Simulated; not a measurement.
**MgTl2S2: a trial structure relaxed**

Where does MgTl2S2 go from the start given, CaH2O2 type (P-3m1, No. 164)?

Program: an electronic-structure code. Level of theory: DFT PBE, scalar-relativistic, plane waves, PAW. These are calculated values, not measurements.

## 1. The system as given

Symmetry: P-3m1, No. 164, trigonal system. Conventional cell: a = 4.680 Å, b = 4.680 Å, c = 6.403 Å, α = 90.00°, β = 90.00°, γ = 120.00°. Around Mg (site symmetry -3m) lie 6 Tl at 3.09 Å. Tl (site symmetry 3m) is surrounded by 1 S at 1.23 Å. Around S (site symmetry 3m) lie 1 Tl at 1.23 Å.

Coordinates:

```xyz
5
Lattice="4.6795 0.0000 0.0000 -2.3398 4.0526 0.0000 0.0000 0.0000 6.4032" Properties=species:S:1:pos:R:3 pbc="T T T"
Mg    0.0000    0.0000    0.0000
Tl    0.0000    2.7017    4.9068
Tl    2.3398    1.3509    1.4964
S     0.0000    2.7017    3.6780
S     2.3398    1.3509    2.7252
```

## 2. Probe: one point at the start

Contents of input.yaml:

```yaml
crystal:
  lattice:
    - [4.6795243548, 0.0, 0.0]
    - [-2.3397621774, 4.052586969, 0.0]
    - [0.0, 0.0, 6.4032127964]
  atoms:
    - { symbol: Mg, position: [0.0, 0.0, 0.0] }
    - { symbol: Tl, position: [0.3333333333, 0.6666666667, 0.7663] }
    - { symbol: Tl, position: [0.6666666667, 0.3333333333, 0.2337] }
    - { symbol: S, position: [0.3333333333, 0.6666666667, 0.5744] }
    - { symbol: S, position: [0.6666666667, 0.3333333333, 0.4256] }
basis:
  ecutwfc: 420
kpoints:
  mp_grid: { grid: [6, 6, 4] }
hamiltonian:
  xc: pbe
scf:
  occupations: { method: gaussian, width: 0.1 }
  lower_state_search: "off"
output:
  forces: true
  stress: true
  eigenvalues: true
```

Run with:

```sh
$ dft run input.yaml --threads 1 --pin off --max-ram 2560MiB --backend cpu --events-out ev --progress --plain --runs-dir out
```

Log, shortened:

```text
Warning: RAYON_NUM_THREADS=1 ignored (pool sized by the plan → 1); use --threads N
[...]
Pseudopotentials: kind: paw
Pseudopotential: Mg, paw, valence charge 10, recommended cutoff 420 eV (normal), Mg.paw
Pseudopotential: Tl, paw, valence charge 13, recommended cutoff 420 eV (normal), Tl.paw
Pseudopotential: S, paw, valence charge 6, recommended cutoff 420 eV (normal), S.paw
Functional definition: PBE
[...]
Crystal: 5 atoms, lattice volume = 121.432 Å³
Basis set: ecut = 420 eV, 2379 PW (Γ), exchange–correlation on 64×64×90 points (8 copies of the dense FFT grid, shifted against one another)
Bands: 29, of which v1, the nominal top of the filled ones, is band 24 counted from 1 (23 counted from 0)
Symmetry: 12 space group operations
Space group: P-3m1 (ITA 164), of the structure as read, at distance tolerance 5.0e-5 Å
k-points: 24 of 144
[...]
SCF iter   1: F=—  HF=-29497.125891 eV  |F-HF|=—  |Δ(HF+E_count)|=         —  Δρ=1.48e0  dr2=6.38e3  ethr=1.77e-3  ⟨swp⟩=44.8  Hψ=15217  notcnv=0  defer=2
[...]
SCF iter  13: F=-26499.184318 eV  HF=-26499.184318 eV  |F-HF|=5.14e-9  |Δ(HF+E_count)|=   2.64e-7  Δρ=3.80e-6  dr2=1.78e-8  ethr=2.08e-10  ⟨swp⟩=22.3  Hψ=7900  notcnv=0
[...]
SCF converged after 13 iterations
Free energy (F): -26499.184318 eV
[...]
E sigma→0 (E₀):  -26499.178364 eV
Entropy (-TS):   -0.011909 eV (-2.382 meV/atom)
Fermi energy:    8.923604 eV
[...]
--- Forces (eV/Å), atoms counted from 1 ---
  atom   1  Mg     0.00000000     0.00000000     0.00000000
  atom   2  Tl     0.00000000     0.00000000   215.68912523
  atom   3  Tl    -0.00000000    -0.00000000  -215.68912523
  atom   4  S     -0.00000000    -0.00000000  -215.20200510
  atom   5  S      0.00000000     0.00000000   215.20200510
[...]
--- Stress (GPa, compression-positive) ---
        5.701031      -0.000000       0.000000
       -0.000000       5.701031      -0.000000
        0.000000       0.000000     706.742303
  P = ⅓ Tr σ = 239.3815 GPa (2393.815 kbar)
--- Band table (eV; the first three rows and the last of 24) ---
[...]
```

Wall time 26 s (1 thread of Arm Neoverse V1, shared host); peak memory 0.38 GiB.

From the probe: pressure 239.4 GPa, largest force 215.69 eV/Å, gap on this mesh none (metal). With stress or forces this large, a rough relaxation on a coarse mesh goes ahead of the careful one.

## 3. A loose first relaxation

input.yaml: that of step 2 with these lines changed.

```diff
@@ -24 +24,6 @@
   eigenvalues: true
+relax:
+  adjacent_minimum: "off"
+  f_tol: 0.04
+  max_steps: 70
+  cell: { stress_tol: 0.4 }
```

Run with:

```sh
$ dft run input.yaml --threads 1 --pin off --max-ram 2560MiB --backend cpu --events-out ev --progress --plain --runs-dir out
```

Log:

```text
Warning: RAYON_NUM_THREADS=1 ignored (pool sized by the plan → 1); use --threads N
Engine: dft, aarch64-unknown-linux-gnu
[... 5 set-up lines as earlier in the session ...]
  parameter kappa = 0.804
  parameter beta = 0.06672455060314922
  exchange = pbe_x(kappa = kappa, mu = beta*pi^2/3)
  correlation = pbe_c(beta = beta)
Crystal: 5 atoms, lattice volume = 121.432 Å³
Basis set: ecut = 420 eV, 2379 PW (Γ), exchange–correlation on 64×64×90 points (8 copies of the dense FFT grid, shifted against one another)
Bands: 29, of which v1, the nominal top of the filled ones, is band 24 counted from 1 (23 counted from 0)
[... 2 set-up lines as earlier in the session ...]
k-points: 24 of 144
Non-local potential: Mg, projectors of the file, l = 0: 3, l = 1: 2, l = 2: 1
Non-local potential: Tl, projectors of the file, l = 0: 2, l = 1: 2, l = 2: 2, l = 3: 1
Non-local potential: S, projectors of the file, l = 0: 2, l = 1: 2, l = 2: 2
PAW form: soft (Blöchl's): semilocal exchange-correlation on the pseudo side does not see the compensation charge
PAW one-centre angular grid: Mg, 110 points (default); XC on 64 Gauss nodes
PAW one-centre angular grid: Tl, 590 points (default); XC on 64 Gauss nodes
PAW one-centre angular grid: S, 110 points (default); XC on 64 Gauss nodes
Initial density: superposition of atomic densities (neutral atoms: chi_scale 0, normalization atom), corrected by the library's trained network
Initial wavefunctions: pseudopotential atomic-orbital guess
Functional: x = pbe(κ = 0.804, μ = 0.2195149727645171), c = pbe(β = 0.06672455060314922)
SCF iter   1: F=—  HF=-29497.125891 eV  |F-HF|=—  |Δ(HF+E_count)|=         —  Δρ=1.48e0  dr2=6.38e3  ethr=1.77e-3  ⟨swp⟩=44.8  Hψ=15217  notcnv=0  defer=2
preconditioner: auto → LDOS  [metal: Δε(μ)=0.034 eV  Ē_g=16.624 eV  σ=0.100 eV  W_gap=0.19  n_scr=22 (ndim 8)  ℏωp=20.2 eV  f_vac=0.535  D(μ)=19.59/eV (n_scr^D=304)  β→1.0]
SCF iter   2: F=—  HF=-29270.012239 eV  |F-HF|=—  |Δ(HF+E_count)|=    2.27e2  Δρ=2.11e0  dr2=1.31e4  ethr=1.77e-3  ⟨swp⟩=36.2  Hψ=27421  notcnv=1  defer=8
SCF iter   3: F=—  HF=-26764.308443 eV  |F-HF|=—  |Δ(HF+E_count)|=    2.51e3  Δρ=7.34e-1  dr2=3.72e2  ethr=1.77e-3  ⟨swp⟩=18.0  Hψ=12229  notcnv=0  defer=36
SCF iter   4: F=—  HF=-26526.761762 eV  |F-HF|=—  |Δ(HF+E_count)|=    2.38e2  Δρ=2.69e-1  dr2=6.62e1  ethr=1.77e-3  ⟨swp⟩=11.4  Hψ=4528  notcnv=0  defer=23
SCF iter   5: F=—  HF=-26509.724111 eV  |F-HF|=—  |Δ(HF+E_count)|=    1.70e1  Δρ=1.43e-1  dr2=2.38e1  ethr=1.77e-3  ⟨swp⟩=12.0  Hψ=3877  notcnv=0  defer=30
SCF iter   6: F=—  HF=-26499.652627 eV  |F-HF|=—  |Δ(HF+E_count)|=    1.01e1  Δρ=2.98e-2  dr2=1.16e0  ethr=1.77e-3  ⟨swp⟩=7.6  Hψ=3070  notcnv=0  defer=20
SCF iter   7: F=—  HF=-26499.232408 eV  |F-HF|=—  |Δ(HF+E_count)|=   4.20e-1  Δρ=1.17e-2  dr2=1.50e-1  ethr=1.77e-3  ⟨swp⟩=4.5  Hψ=1628  notcnv=0  defer=19
SCF iter   8: F=—  HF=-26499.199250 eV  |F-HF|=—  |Δ(HF+E_count)|=   3.32e-2  Δρ=4.09e-3  dr2=3.87e-2  ethr=3.13e-4  ⟨swp⟩=3.8  Hψ=1518  notcnv=0  defer=17
SCF iter   9: F=—  HF=-26499.185793 eV  |F-HF|=—  |Δ(HF+E_count)|=   1.35e-2  Δρ=1.73e-3  dr2=3.56e-3  ethr=8.06e-5  ⟨swp⟩=3.0  Hψ=1396  notcnv=0  defer=16
SCF iter  10: F=—  HF=-26499.184344 eV  |F-HF|=—  |Δ(HF+E_count)|=   1.45e-3  Δρ=3.27e-4  dr2=1.30e-4  ethr=7.41e-6  ⟨swp⟩=3.7  Hψ=1395  notcnv=0  defer=16
SCF iter  11: F=—  HF=-26499.184338 eV  |F-HF|=—  |Δ(HF+E_count)|=   6.39e-6  Δρ=6.58e-5  dr2=6.86e-6  ethr=2.72e-7  ⟨swp⟩=3.4  Hψ=1573  notcnv=0  defer=16
SCF iter  12: F=—  HF=-26499.184318 eV  |F-HF|=—  |Δ(HF+E_count)|=   1.93e-5  Δρ=2.54e-5  dr2=8.43e-7  ethr=1.43e-8  ⟨swp⟩=3.0  Hψ=1557  notcnv=0  defer=16
SCF iter  13: F=-26499.184318 eV  HF=-26499.184318 eV  |F-HF|=5.03e-9  |Δ(HF+E_count)|=   3.06e-7  Δρ=3.79e-6  dr2=1.73e-8  ethr=2.08e-10  ⟨swp⟩=22.3  Hψ=7827  notcnv=0
SCF 1 converged in 13 iterations: F = -26499.184318 eV  dr2 = 1.73e-8
relax step   1: F+E_penalty+E_count = -26499.18431804 eV  Δ(F+E_penalty+E_count) = +0.000e0 eV  max|allowed force component| = 2.157e2 eV/Å  Δτ_max = 0.0000 Å  P = +239.381 GPa  Ω = 121.432 Å³  (13 SCF iters, dr2 threshold 1.00e-7 eV, accepted)
Crystal: 5 atoms, lattice volume = 123.942 Å³
Basis set: ecut = 420 eV, 2451 PW (Γ), exchange–correlation on 64×64×90 points (8 copies of the dense FFT grid, shifted against one another)
Initial density: handed on by an earlier stage of this run
Initial wavefunctions: those handed on with the density
SCF iter   1: F=—  HF=-26593.676984 eV  |F-HF|=—  |Δ(HF+E_count)|=         —  Δρ=6.55e-2  dr2=5.65e0  ethr=3.10e-3  ⟨swp⟩=8.4  Hψ=4016  notcnv=0
preconditioner: auto → LDOS  [metal: Δε(μ)=0.039 eV  Ē_g=13.165 eV  σ=0.100 eV  W_gap=0.21  n_scr=22 (ndim 8)  ℏωp=21.1 eV  f_vac=0.036  D(μ)=1.28/eV (n_scr^D=2)  β→1.0]
SCF iter   2: F=—  HF=-26593.396615 eV  |F-HF|=—  |Δ(HF+E_count)|=   2.80e-1  Δρ=3.45e-2  dr2=2.60e0  ethr=3.10e-3  ⟨swp⟩=4.0  Hψ=2100  notcnv=0  defer=17
SCF iter   3: F=—  HF=-26592.767569 eV  |F-HF|=—  |Δ(HF+E_count)|=   6.29e-1  Δρ=4.02e-3  dr2=3.00e-2  ethr=3.10e-3  ⟨swp⟩=2.9  Hψ=1353  notcnv=0  defer=17
SCF iter   4: F=—  HF=-26592.765060 eV  |F-HF|=—  |Δ(HF+E_count)|=   2.51e-3  Δρ=2.13e-3  dr2=6.80e-3  ethr=6.26e-5  ⟨swp⟩=2.2  Hψ=1422  notcnv=0  defer=16
SCF iter   5: F=—  HF=-26592.762663 eV  |F-HF|=—  |Δ(HF+E_count)|=   2.40e-3  Δρ=4.34e-4  dr2=2.79e-4  ethr=1.42e-5  ⟨swp⟩=2.0  Hψ=1158  notcnv=0  defer=16
SCF iter   6: F=—  HF=-26592.762511 eV  |F-HF|=—  |Δ(HF+E_count)|=   1.52e-4  Δρ=1.51e-4  dr2=4.25e-5  ethr=5.81e-7  ⟨swp⟩=2.0  Hψ=1162  notcnv=0  defer=16
SCF iter   7: F=—  HF=-26592.762501 eV  |F-HF|=—  |Δ(HF+E_count)|=   1.00e-5  Δρ=3.34e-5  dr2=1.40e-6  ethr=8.85e-8  ⟨swp⟩=2.0  Hψ=1111  notcnv=0  defer=16
SCF iter   8: F=-26592.762501 eV  HF=-26592.762501 eV  |F-HF|=3.75e-8  |Δ(HF+E_count)|=   2.90e-7  Δρ=7.24e-6  dr2=7.64e-8  ethr=1.04e-9  ⟨swp⟩=12.1  Hψ=3775  notcnv=0
SCF 2 converged in 8 iterations: F = -26592.762501 eV  dr2 = 7.64e-8
relax step   2: F+E_penalty+E_count = -26592.76250084 eV  Δ(F+E_penalty+E_count) = -9.358e1 eV  max|allowed force component| = 4.605e1 eV/Å  Δτ_max = 0.1950 Å  P = +70.838 GPa  Ω = 123.942 Å³  energy of the carried Pulay correction = -3.685e-3 eV  (8 SCF iters, dr2 threshold 5.00e-7 eV, accepted)
Crystal: 5 atoms, lattice volume = 130.380 Å³
Basis set: ecut = 420 eV, 2549 PW (Γ), exchange–correlation on 64×64×90 points (8 copies of the dense FFT grid, shifted against one another)
iter 1 solved again at ethr=7.67e-4 eV; its pass at ethr=3.10e-3 eV (dr2=3.68e-1 eV) is discarded
SCF iter   1: F=—  HF=-26602.718410 eV  |F-HF|=—  |Δ(HF+E_count)|=         —  Δρ=1.42e-2  dr2=3.71e-1  ethr=7.67e-4  ⟨swp⟩=1.0  Hψ=4611  notcnv=0
preconditioner: auto → LDOS  [metal: Δε(μ)=0.051 eV  Ē_g=11.923 eV  σ=0.100 eV  W_gap=0.28  n_scr=22 (ndim 8)  ℏωp=20.6 eV  f_vac=0.043  D(μ)=1.30/eV (n_scr^D=2)  β→1.0]
SCF iter   2: F=—  HF=-26602.667749 eV  |F-HF|=—  |Δ(HF+E_count)|=   5.07e-2  Δρ=8.49e-3  dr2=1.95e-1  ethr=7.67e-4  ⟨swp⟩=3.0  Hψ=1371  notcnv=0
SCF iter   3: F=—  HF=-26602.626940 eV  |F-HF|=—  |Δ(HF+E_count)|=   4.08e-2  Δρ=1.07e-3  dr2=3.01e-3  ethr=4.07e-4  ⟨swp⟩=2.0  Hψ=1392  notcnv=0  defer=8
SCF iter   4: F=—  HF=-26602.626631 eV  |F-HF|=—  |Δ(HF+E_count)|=   3.09e-4  Δρ=2.35e-4  dr2=1.08e-4  ethr=6.28e-6  ⟨swp⟩=2.9  Hψ=1270  notcnv=0  defer=9
SCF iter   5: F=—  HF=-26602.626621 eV  |F-HF|=—  |Δ(HF+E_count)|=   9.93e-6  Δρ=9.21e-5  dr2=1.13e-5  ethr=2.25e-7  ⟨swp⟩=2.0  Hψ=1224  notcnv=0  defer=9
SCF iter   6: F=—  HF=-26602.626621 eV  |F-HF|=—  |Δ(HF+E_count)|=   3.21e-7  Δρ=2.30e-5  dr2=6.29e-7  ethr=2.35e-8  ⟨swp⟩=2.0  Hψ=1159  notcnv=0  defer=9
SCF iter   7: F=-26602.626622 eV  HF=-26602.626622 eV  |F-HF|=8.43e-9  |Δ(HF+E_count)|=   2.18e-7  Δρ=5.16e-6  dr2=3.91e-8  ethr=1.04e-9  ⟨swp⟩=9.7  Hψ=3410  notcnv=0
SCF 3 converged in 7 iterations: F = -26602.626622 eV  dr2 = 3.91e-8
relax step   3: F+E_penalty+E_count = -26602.62662159 eV  Δ(F+E_penalty+E_count) = -9.864e0 eV  max|allowed force component| = 2.641e1 eV/Å  Δτ_max = 0.0486 Å  P = +42.510 GPa  Ω = 130.380 Å³  energy of the carried Pulay correction = -1.280e-2 eV  (7 SCF iters, dr2 threshold 5.00e-7 eV, accepted)
[... from here on, the SCF cycles and remarks between the steps are left out ...]
relax step   4: F+E_penalty+E_count = -26610.26181263 eV  Δ(F+E_penalty+E_count) = -7.635e0 eV  max|allowed force component| = 1.047e1 eV/Å  Δτ_max = 0.1979 Å  P = +17.260 GPa  Ω = 142.671 Å³  energy of the carried Pulay correction = -2.898e-2 eV  (7 SCF iters, dr2 threshold 5.00e-7 eV, accepted)
relax step   5: F+E_penalty+E_count = -26612.63699221 eV  Δ(F+E_penalty+E_count) = -2.375e0 eV  max|allowed force component| = 4.647e0 eV/Å  Δτ_max = 0.1456 Å  P = +7.155 GPa  Ω = 154.736 Å³  energy of the carried Pulay correction = -4.347e-2 eV  (6 SCF iters, dr2 threshold 5.00e-7 eV, accepted)
relax step   6: F+E_penalty+E_count = -26613.52684595 eV  Δ(F+E_penalty+E_count) = -8.899e-1 eV  max|allowed force component| = 2.248e0 eV/Å  Δτ_max = 0.0905 Å  P = +2.703 GPa  Ω = 161.040 Å³  energy of the carried Pulay correction = -5.056e-2 eV  (6 SCF iters, dr2 threshold 5.00e-7 eV, accepted)
relax step   7: F+E_penalty+E_count = -26613.98782642 eV  Δ(F+E_penalty+E_count) = -4.610e-1 eV  max|allowed force component| = 1.146e0 eV/Å  Δτ_max = 0.1403 Å  P = +0.601 GPa  Ω = 161.538 Å³  energy of the carried Pulay correction = -5.110e-2 eV  (6 SCF iters, dr2 threshold 5.00e-7 eV, accepted)
relax step   8: F+E_penalty+E_count = -26614.21020236 eV  Δ(F+E_penalty+E_count) = -2.224e-1 eV  max|allowed force component| = 4.218e-1 eV/Å  Δτ_max = 0.1615 Å  P = +0.170 GPa  Ω = 153.751 Å³  energy of the carried Pulay correction = -4.233e-2 eV  (6 SCF iters, dr2 threshold 5.00e-7 eV, accepted)
relax step   9: F+E_penalty+E_count = -26614.26193218 eV  Δ(F+E_penalty+E_count) = -5.173e-2 eV  max|allowed force component| = 6.557e-2 eV/Å  Δτ_max = 0.0887 Å  P = +0.059 GPa  Ω = 150.602 Å³  energy of the carried Pulay correction = -3.864e-2 eV  (6 SCF iters, dr2 threshold 5.00e-7 eV, accepted)
relax step  10: F+E_penalty+E_count = -26614.29283748 eV  Δ(F+E_penalty+E_count) = -3.091e-2 eV  max|allowed force component| = 7.248e-2 eV/Å  Δτ_max = 0.0665 Å  P = -0.005 GPa  Ω = 148.157 Å³  energy of the carried Pulay correction = -3.572e-2 eV  (5 SCF iters, dr2 threshold 5.00e-7 eV, accepted)
relax step  11: F+E_penalty+E_count = -26614.31907532 eV  Δ(F+E_penalty+E_count) = -2.624e-2 eV  max|allowed force component| = 7.519e-3 eV/Å  Δτ_max = 0.0766 Å  P = -0.059 GPa  Ω = 145.155 Å³  energy of the carried Pulay correction = -3.207e-2 eV  (6 SCF iters, dr2 threshold 5.00e-7 eV, accepted)
Basis set: ecut = 420 eV, 2859 PW (Γ), exchange–correlation on 72×72×90 points (8 copies of the dense FFT grid, shifted against one another)
Initial wavefunctions: pseudopotential atomic-orbital guess (no wavefunctions were taken with the density)
iter 1 solved again at ethr=1.53e-7 eV; its pass at ethr=3.10e-3 eV (dr2=7.35e-5 eV) is discarded
SCF iter   1: F=—  HF=-26614.323861 eV  |F-HF|=—  |Δ(HF+E_count)|=         —  Δρ=1.45e-4  dr2=3.43e-6  ethr=1.53e-7  ⟨swp⟩=3.0  Hψ=5095  notcnv=0
preconditioner: auto → LDOS  [metal: Δε(μ)=0.031 eV  Ē_g=10.268 eV  σ=0.100 eV  W_gap=0.17  n_scr=22 (ndim 8)  ℏωp=19.5 eV  f_vac=0.062  D(μ)=2.40/eV (n_scr^D=20)  β→1.0]
SCF iter   2: F=—  HF=-26614.323971 eV  |F-HF|=—  |Δ(HF+E_count)|=   1.10e-4  Δρ=2.48e-5  dr2=6.52e-7  ethr=7.14e-9  ⟨swp⟩=2.0  Hψ=1274  notcnv=0
SCF iter   3: F=—  HF=-26614.323970 eV  |F-HF|=—  |Δ(HF+E_count)|=   2.88e-7  Δρ=8.23e-6  dr2=8.60e-8  ethr=1.36e-9  ⟨swp⟩=2.0  Hψ=1255  notcnv=0
SCF iter   4: F=-26614.323970 eV  HF=-26614.323970 eV  |F-HF|=5.42e-10  |Δ(HF+E_count)|=   1.27e-8  Δρ=1.65e-6  dr2=2.84e-9  ethr=6.67e-12  ⟨swp⟩=4.2  Hψ=3227  notcnv=0
SCF 12 converged in 4 iterations: F = -26614.323970 eV  dr2 = 2.84e-9
relax step  12: F+E_penalty+E_count = -26614.32397035 eV  Δ(F+E_penalty+E_count) = -4.895e-3 eV  max|allowed force component| = 7.112e-3 eV/Å  Δτ_max = 0.0000 Å  P = -0.197 GPa  Ω = 145.155 Å³  stress off target by 3.13e-1 GPa  SCF on the basis re-selected at this cell (its energy is not comparable with the rows above)  (4 SCF iters)
basis re-selected at this cell: Δ(F+E_penalty+E_count) = -4.895e-3 eV, ΔP = -0.139 GPa vs the last step (what re-selecting the basis moved, of the pressure what is left beyond the Pulay correction that the steps carried, after the strain that the cell walked since its last selection, with what the two solves' SCF thresholds leave and, on support functions, any second-order correction that the steps lacked; it is no measure of the basis error at this ecutwfc). The dense FFT grid was sized anew with the basis: this SCF ran on 36×36×45 points, the steps before it on 32×32×45, so part of this shift can come from that change (see relax.cell in the input reference). This SCF's stress stands 3.13e-1 GPa from its target on what of the cell is left free (relax.cell.stress_tol is 4.00e-1 GPa) and its largest allowed force component is 7.11e-3 eV/Å (relax.f_tol is 4.00e-2 eV/Å): within both
SCF converged after 4 iterations
Free energy (F): -26614.323970 eV
Harris-Foulkes:  -26614.323970 eV  (|F-HF|=5.42e-10)
Internal energy: -26614.311977 eV  (E = F + TS)
E sigma→0 (E₀):  -26614.317974 eV
Entropy (-TS):   -0.011993 eV (-2.399 meV/atom)
Fermi energy:    5.540957 eV
--- Per-component energies (eV) ---
  E_band       = -469.295320
  E_kinetic    = 950.638866
  E_local      = -4612.577694  (includes V_loc(G=0)·N_el)
  E_nonlocal   = 788.100778
  E_hartree    = 1741.995679
  E_xc         = -678.583437
  E_vxc        = -488.917477  (∫ρ·V_xc dr)
  E_paw        = -21825.405842  (= ΣΔE_a)
  E_vpaw       = -590.531784  (= ΣTr[D̂ρ^β])
  E_aug_tail   = 0.000069  (compensation charges beyond the density's cutoff)
  E_ewald      = -2978.480397
  E_smearing   = -0.011993  (= −TS)
  E_closure    = -0.000000  (closes the sum)
  Σ components = -26614.323970   (vs F -26614.323970, Δ=0.00e0)
--- Forces (eV/Å), atoms counted from 1 ---
  atom   1  Mg     0.00000000     0.00000000     0.00000000
  atom   2  Tl     0.00000000    -0.00000000     0.00711183
  atom   3  Tl    -0.00000000     0.00000000    -0.00711183
  atom   4  S      0.00000000     0.00000000     0.00497772
  atom   5  S     -0.00000000     0.00000000    -0.00497772
  max |Σ_I F_I| component: 1.39e-17 eV/Å
--- Stress (GPa, compression-positive) ---
       -0.139137       0.000000       0.000000
        0.000000      -0.139137       0.000000
        0.000000       0.000000      -0.313345
  P = ⅓ Tr σ = -0.1972 GPa (-1.972 kbar)
--- Band table (eV; the first three rows and the last of 24) ---
  k-point 0: bands = ["-71.2261", "-38.0270", "-37.9605", "-37.9605", "-7.4327", "-6.3359", "-6.0655", "-6.0655", "-5.9906", "-5.9906", "-5.6633", "-5.5612", "-5.5612", "-5.5132", "-5.5132", "-4.6074", "-2.2799", "0.7164", "2.7158", "2.7158", "4.0110", "4.6633", "5.2848", "5.2848", "6.6697", "6.6697", "7.5808", "7.7689", "7.7689"]
  k-point 1: bands = ["-71.2261", "-38.0270", "-37.9605", "-37.9605", "-7.3901", "-6.3047", "-6.0658", "-6.0658", "-5.9920", "-5.9920", "-5.6284", "-5.5596", "-5.5596", "-5.5143", "-5.5143", "-4.7453", "-2.5509", "1.2616", "2.7770", "2.7770", "3.6037", "5.2834", "5.2834", "5.5821", "6.5347", "6.5347", "7.6111", "7.6111", "7.6621"]
  k-point 2: bands = ["-71.2261", "-38.0270", "-37.9605", "-37.9605", "-7.3452", "-6.2749", "-6.0661", "-6.0661", "-5.9934", "-5.9934", "-5.5680", "-5.5579", "-5.5579", "-5.5155", "-5.5155", "-4.9118", "-2.7639", "1.7302", "2.8430", "2.8430", "3.6453", "5.2646", "5.2646", "6.0968", "6.4361", "6.4361", "6.9736", "7.4495", "7.4495"]
  k-point 23: bands = ["-71.2261", "-38.0270", "-37.9606", "-37.9606", "-6.7184", "-6.7184", "-6.1919", "-5.9153", "-5.9153", "-5.8094", "-5.8094", "-5.7479", "-5.7301", "-5.4532", "-5.2258", "-5.2258", "-0.9227", "-0.9227", "2.0775", "2.3995", "4.3646", "4.3646", "4.4357", "4.4357", "6.8280", "7.5690", "7.5690", "8.3253", "9.8003"]
--- Relaxed structure (11 steps of the walk, 11 accepted, 1 SCFs on fresh bases) ---
  F+E_penalty+E_count = -26614.32397035 eV   max|allowed force component| = 7.112e-3 eV/Å   (the final SCF, on the basis selected at the relaxed cell)
  cell:  # Å, volume = 145.1553 Å³
    - [5.147328518736636, -7.058460689098207e-32, 3.0455295936616145e-17]
    - [-2.573664259368318, 4.4577172588500495, -1.5227647968308026e-17]
    - [4.1673410772333034e-17, -2.839003589948802e-32, 6.326135475448273]
  atoms:
    - { symbol: Mg, position: [-8.02797349121494e-34, -1.2509563353102653e-34, 1.3003898120284365e-18] }
    - { symbol: Tl, position: [0.3333333333333333, 0.6666666666666666, 0.9141484861638498] }
    - { symbol: Tl, position: [0.6666666666666666, 0.3333333333333333, 0.08585151383615022] }
    - { symbol: S, position: [0.3333333333333333, 0.6666666666666666, 0.5079693480029711] }
    - { symbol: S, position: [0.6666666666666666, 0.3333333333333333, 0.4920306519970288] }
```

Wall time 93 s (1 thread of Arm Neoverse V1, shared host); peak memory 0.42 GiB.

The steps of the relaxation:

| step | E - E(step 1) (eV/cell) | largest force component (eV/Å) | pressure (GPa) | volume (Å³) |
| --- | --- | --- | --- | --- |
| 1 | 0.0000 | 215.6891 | 239.38 | 121.43 |
| 2 | -93.5782 | 46.0516 | 70.84 | 123.94 |
| 3 | -103.4423 | 26.4088 | 42.51 | 130.38 |
| 4 | -111.0775 | 10.4749 | 17.26 | 142.67 |
| 5 | -113.4527 | 4.6467 | 7.15 | 154.74 |
| 6 | -114.3425 | 2.2483 | 2.70 | 161.04 |
| 7 | -114.8035 | 1.1460 | 0.60 | 161.54 |
| 8 | -115.0259 | 0.4218 | 0.17 | 153.75 |
| 9 | -115.0776 | 0.0656 | 0.06 | 150.60 |
| 10 | -115.1085 | 0.0725 | -0.01 | 148.16 |
| 11 | -115.1348 | 0.0075 | -0.06 | 145.16 |
| 12 | -115.1397 | 0.0071 | -0.20 | 145.16 |

Step 1 is the start. Step 12 repeats the geometry before it on a plane-wave basis chosen anew for that cell, so its energy need not be comparable with the rows above.

|  | before | after | change |
| --- | --- | --- | --- |
| a (Å) | 4.680 | 5.147 | +10.0 % |
| b (Å) | 4.680 | 5.147 | +10.0 % |
| c (Å) | 6.403 | 6.326 | -1.2 % |
| volume (Å³/atom) | 24.29 | 29.03 | +19.5 % |
| shortest distance (Å) | 1.229 | 2.570 | +109.1 % |
| space group (0.01 Å) | P-3m1 | P-3m1 | same |

The run keeps the 12 symmetry operations of the start, so it could not have lowered the symmetry.

(Continued in part 2 of 2.)
